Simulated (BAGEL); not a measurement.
# B3LYP/def2-SVP (density fitting with qzvpp-jkfit) run of C4H3B (SMILES C#CBC#C)

What is the energy change on altering one bond length of C4H3B at B3LYP/def2-SVP (density fitting with qzvpp-jkfit)? 

The calculation is run with BAGEL 1.2.2.

2 further runs of the same task are left out: 2 that didn't finish.

## Step 1: The structure to begin with

C4H3B has 8 atoms, charge 0, and is taken as a singlet. SMILES: `C#CBC#C`. The coordinates come from a GFN2-xTB relaxation.

Bond lengths: C1–C2 1.206 Å, C2–B3 1.504 Å, B3–C4 1.505 Å, C4–C5 1.206 Å, C1–H6 1.052 Å, B3–H7 1.172 Å, C5–H8 1.052 Å. Angles: C1–C2–B3 179.7°, C2–B3–C4 118.9°, B3–C4–C5 179.9°, C2–C1–H6 179.8°, C2–B3–H7 120.6°, C4–B3–H7 120.5°, C4–C5–H8 179.9°.

## Step 2: The energy at B3LYP/def2-SVP (density fitting with qzvpp-jkfit)

input.json

```json
{ "bagel": [

{
  "title": "molecule",
  "basis": "svp",
  "df_basis": "qzvpp-jkfit",
  "angstrom": true,
  "geometry": [
    { "atom": "C", "xyz": [    0.041030,    1.945390,    1.388390 ] },
    { "atom": "C", "xyz": [    0.393200,    0.985860,    0.748600 ] },
    { "atom": "B", "xyz": [    0.837240,   -0.212670,   -0.044780 ] },
    { "atom": "C", "xyz": [   -0.199060,   -1.034970,   -0.761400 ] },
    { "atom": "C", "xyz": [   -1.028900,   -1.694440,   -1.336390 ] },
    { "atom": "H", "xyz": [   -0.263480,    2.783230,    1.947260 ] },
    { "atom": "H", "xyz": [    1.971960,   -0.502160,   -0.102500 ] },
    { "atom": "H", "xyz": [   -1.751990,   -2.270240,   -1.839170 ] }
  ]
},
{
  "title": "ks",
  "xc_func": "b3lyp"
},
{
  "title": "print",
  "file": "orbitals.molden",
  "orbitals": true
}

]}
```

Launch:

```sh
BAGEL_NUM_THREADS=1 BAGEL input.json > input.out
```

Log:

```text
* using 1 threads per process

  ===============================================================
  ===============================================================

  *** Geometry ***

  { "atom" : "C", "xyz" : [      0.077535,      3.676254,      2.623677 ] },
  { "atom" : "C", "xyz" : [      0.743040,      1.863005,      1.414649 ] },
  { "atom" : "B", "xyz" : [      1.582154,     -0.401888,     -0.084622 ] },
  { "atom" : "C", "xyz" : [     -0.376169,     -1.955810,     -1.438837 ] },
  { "atom" : "C", "xyz" : [     -1.944339,     -3.202028,     -2.525411 ] },
  { "atom" : "H", "xyz" : [     -0.497905,      5.259542,      3.679788 ] },
  { "atom" : "H", "xyz" : [      3.726464,     -0.948945,     -0.193697 ] },
  { "atom" : "H", "xyz" : [     -3.310781,     -4.290132,     -3.475528 ] },

  Number of auxiliary basis functions:      429

  Since a DF basis is specified, we compute 2- and 3-index integrals:
    o Being stored without compression. Storage requirement is 0.025 GB

  Number of basis functions:       85
  Number of electrons      :       32

    * METHOD: MOLECULE                             0.15

  *** Kohn-Sham DFT ***

    * Removing 12965 points whose weight is below 1.00e-10
    * Grid points: 106283

  === Nuclear Repulsion ===
   106.0738963679

       - DIIS with orbital gradients will be used.

  === KS iteration (b3lyp / svp) ===
      0       -150.35712033          0.11114884           0.25
      1       -152.40068221          0.15582744           0.24
      2       -153.10372739          0.13596288           0.24
      3       -173.54586020          0.09152452           0.24
      4       -178.34494312          0.03119793           0.24
      5       -177.90805958          0.04469740           0.24
      6       -177.87910857          0.04534125           0.24
      7       -178.73778604          0.01438947           0.24
      8       -178.81452326          0.00279745           0.24
      9       -178.81733634          0.00104306           0.24
     10       -178.81766740          0.00059457           0.24
     11       -178.81778777          0.00025779           0.24
     12       -178.81781813          0.00000587           0.24
     13       -178.81781815          0.00000221           0.24
     14       -178.81781815          0.00000057           0.24
     15       -178.81781815          0.00000045           0.24
     16       -178.81781815          0.00000016           0.24
     17       -178.81781815          0.00000006           0.24
     18       -178.81781815          0.00000003           0.24
     19       -178.81781815          0.00000001           0.24
    * SCF iteration converged.

    * Permanent dipole moment:
           (    0.358670,    -0.091873,    -0.019779) a.u.

    * METHOD: KS                                   5.24

    * METHOD: PRINT                                0.01

  ===============================================================
```

It took 5.7 s on 1 thread of Arm Neoverse V2, shared host; peak memory 0.41 GiB.

## Step 3: The distorted shape, same level

dft.json

```json
{ "bagel" : [

{
  "title" : "molecule",
  "basis" : "svp",
  "df_basis" : "qzvpp-jkfit",
  "angstrom" : true,
  "geometry" : [
    { "atom" : "C", "xyz" : [    0.193274,    1.526500,    1.108975 ] },
    { "atom" : "C", "xyz" : [    0.545444,    0.566970,    0.469185 ] },
    { "atom" : "B", "xyz" : [    0.989484,   -0.631560,   -0.324195 ] },
    { "atom" : "C", "xyz" : [   -0.046816,   -1.453860,   -1.040815 ] },
    { "atom" : "C", "xyz" : [   -0.876656,   -2.113330,   -1.615805 ] },
    { "atom" : "H", "xyz" : [   -0.263480,    2.783230,    1.947260 ] },
    { "atom" : "H", "xyz" : [    2.124204,   -0.921050,   -0.381915 ] },
    { "atom" : "H", "xyz" : [   -1.599746,   -2.689130,   -2.118585 ] }
  ]
},
{
  "title" : "ks",
  "xc_func" : "b3lyp",
  "charge" : 0
},
{
  "title" : "print",
  "file" : "orbitals.molden",
  "orbitals" : true
}

]}
```

Launch:

```sh
BAGEL_NUM_THREADS=1 BAGEL dft.json > dft.out
```

Log:

```text
* using 1 threads per process

  ===============================================================
  ===============================================================

  *** Geometry ***

  { "atom" : "C", "xyz" : [      0.365235,      2.884667,      2.095659 ] },
  { "atom" : "C", "xyz" : [      1.030740,      1.071418,      0.886631 ] },
  { "atom" : "B", "xyz" : [      1.869854,     -1.193475,     -0.612640 ] },
  { "atom" : "C", "xyz" : [     -0.088469,     -2.747397,     -1.966855 ] },
  { "atom" : "C", "xyz" : [     -1.656640,     -3.993615,     -3.053429 ] },
  { "atom" : "H", "xyz" : [     -0.497905,      5.259542,      3.679788 ] },
  { "atom" : "H", "xyz" : [      4.014164,     -1.740532,     -0.721715 ] },
  { "atom" : "H", "xyz" : [     -3.023082,     -5.081719,     -4.003545 ] },

  Number of auxiliary basis functions:      429

  Since a DF basis is specified, we compute 2- and 3-index integrals:
    o Being stored without compression. Storage requirement is 0.025 GB

  Number of basis functions:       85
  Number of electrons      :       32

    * METHOD: MOLECULE                             0.15

  *** Kohn-Sham DFT ***

    * Removing 12481 points whose weight is below 1.00e-10
    * Grid points: 106767

  === Nuclear Repulsion ===
   104.5873894840

       - DIIS with orbital gradients will be used.

  === KS iteration (b3lyp / svp) ===
      0       -150.69323113          0.10956989           0.25
      1       -152.25880953          0.14166453           0.24
      2       -153.61858281          0.13489614           0.24
      3       -174.79780294          0.08198981           0.24
      4       -178.31360056          0.02730451           0.24
      5       -178.19357405          0.03417293           0.24
      6       -178.22512699          0.03398433           0.24
      7       -178.53091223          0.02205177           0.24
      8       -178.72636233          0.00437867           0.24
      9       -178.73333290          0.00247946           0.24
     10       -178.73601355          0.00045262           0.24
     11       -178.73611821          0.00007672           0.24
     12       -178.73612187          0.00001914           0.24
     13       -178.73612182          0.00002448           0.24
     14       -178.73612209          0.00000511           0.24
     15       -178.73612210          0.00000120           0.24
     16       -178.73612210          0.00000038           0.24
     17       -178.73612210          0.00000026           0.24
     18       -178.73612210          0.00000006           0.24
     19       -178.73612210          0.00000002           0.24
     20       -178.73612210          0.00000002           0.24
     21       -178.73612210          0.00000001           0.24
    * SCF iteration converged.

    * Permanent dipole moment:
           (    0.413569,    -0.267128,    -0.137742) a.u.

    * METHOD: KS                                   5.73

    * METHOD: PRINT                                0.01

  ===============================================================
```

It took 6.3 s on 1 thread of Arm Neoverse V2, shared host; peak memory 0.41 GiB.

## Step 4: What came out

Level: B3LYP/def2-SVP (density fitting with qzvpp-jkfit).

| quantity | value |
| --- | --- |
| first shape: total energy | -178.81782 Eh |
| first shape: dipole moment | 0.94 D |
| first shape: HOMO energy | -7.88 eV |
| first shape: LUMO energy | -2.70 eV |
| first shape: HOMO–LUMO gap | 5.18 eV |
| distorted shape: total energy | -178.73612 Eh |
| distorted shape: dipole moment | 1.30 D |
| distorted shape: HOMO energy | -7.80 eV |
| distorted shape: LUMO energy | -2.61 eV |
| distorted shape: HOMO–LUMO gap | 5.19 eV |
| energy change with the C1–H6 bond stretched from 1.052 to 1.578 Å | 2.223 eV |

What this shows: With the C1–H6 bond stretched from 1.052 to 1.578 Å the energy rises by 2.22 eV (51 kcal/mol). The first shape isn't relaxed at this level, so the change isn't measured from a minimum.
